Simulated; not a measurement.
# CuSi8: the cost of one run

Program: an electronic-structure code. Level of theory: DFT PBE+D3(BJ), scalar-relativistic, plane waves, PAW. These are calculated values, not measurements.

3 further runs of the same task are left out: 1 that didn't finish, 2 set aside as unsound or not needed.

## (1) Starting point

The structure is trigonal, space group P3m1 (No. 156). Conventional cell: a = 7.695 Å, b = 7.695 Å, c = 15.971 Å, α = 90.00°, β = 90.00°, γ = 120.00°. Around Si (site symmetry m) lie 3 Si at 2.27 Å and 1 Cu at 2.47 Å. Si (site symmetry 3m) has 3 Si at 2.27 Å in its first shell of neighbours. Around Si (site symmetry m) lie 3 Si at 2.27 Å and 1 Cu at 2.71 Å. Cu (site symmetry 3m) is surrounded by 6 Si at 2.47 to 2.71 Å.

Structure file:

```
Si Cu
1.0
     7.69505    0.00000    0.00000
    -3.84753    6.66411    0.00000
     0.00000    0.00000   15.97080
Si Cu
8 1
Direct
  0.16667 0.33333 0.27994
  0.16667 0.83333 0.27994
  0.66667 0.33333 0.27994
  0.66667 0.83333 0.27994
  0.33333 0.16667 0.25046
  0.33333 0.66667 0.25046
  0.83333 0.16667 0.25046
  0.83333 0.66667 0.25046
  0.50000 0.50000 0.34787
```


## (2) Setting up the map

Atoms count from 1 in the order of the input.

Cu is moved over the surface cell; relaxed at each place: the height of the adsorbate's atoms; substrate rigid; the origin of the map has the adsorbate above Si1.

The axes are (1) position of Cu9 along the first surface vector, from above Si1: 6 values from 0.000 to 0.833, periodic; (2) position of Cu9 along the second surface vector, from above Si1: 6 values from 0.000 to 0.833, periodic.

Relaxed at each point: the height of the adsorbate's atoms; substrate rigid. Points are written as (first, second).

The two vectors of the plane (Å): (3.848, 0.000, 0.000); (-1.924, 3.332, 0.000).

## (3) The run at (0/6, 0/6) of the map's two axes

input.yaml reads:

```yaml
crystal:
  lattice:
    - [7.6950509495, 0.0, 0.0]
    - [-3.8475254748, 6.6641096057, 0.0]
    - [0.0, 0.0, 15.9707979143]
  atoms:
    - { symbol: Si, position: [0.1666666667, 0.3333333333, 0.279935789] }
    - { symbol: Si, position: [0.1666666667, 0.8333333333, 0.279935789] }
    - { symbol: Si, position: [0.6666666667, 0.3333333333, 0.279935789] }
    - { symbol: Si, position: [0.6666666667, 0.8333333333, 0.279935789] }
    - { symbol: Si, position: [0.3333333333, 0.1666666667, 0.2504571169] }
    - { symbol: Si, position: [0.3333333333, 0.6666666667, 0.2504571169] }
    - { symbol: Si, position: [0.8333333333, 0.1666666667, 0.2504571169] }
    - { symbol: Si, position: [0.8333333333, 0.6666666667, 0.2504571169] }
    - { symbol: Cu, position: [0.1666666667, 0.3333333333, 0.4327146303], spin: 1.0 }
basis:
  ecutwfc: 420
kpoints:
  mp_grid: { grid: [6, 6, 1] }
hamiltonian:
  xc: pbe
  pseudopotentials: { kind: paw, paw: { folder: soft_1 } }
  dispersion: d3bj
scf:
  occupations: { method: gaussian, width: 0.1 }
output:
  forces: true
  eigenvalues: true
  populations: true
magnetization:
  spin_polarized: true
relax:
  adjacent_minimum: "off"
  f_tol: 0.025
  max_steps: 16
  constraints: [{ sites: [0, 1, 2, 3, 4, 5, 6, 7] }, { sites: [8], fix: xy }]
efield:
  axis: 3
  dipole_correction: true
  ramp_width: 0.04
```

On the command line:

```sh
$ dft run input.yaml --threads 1 --pin off --max-ram 3072MiB --backend cpu --events-out ev --progress --plain --runs-dir out
```

**Question.** How long does this run take on 1 thread of Arm Neoverse V1, shared host, and how much memory does it need?

About 4.9 min, with a peak of 1 GiB.
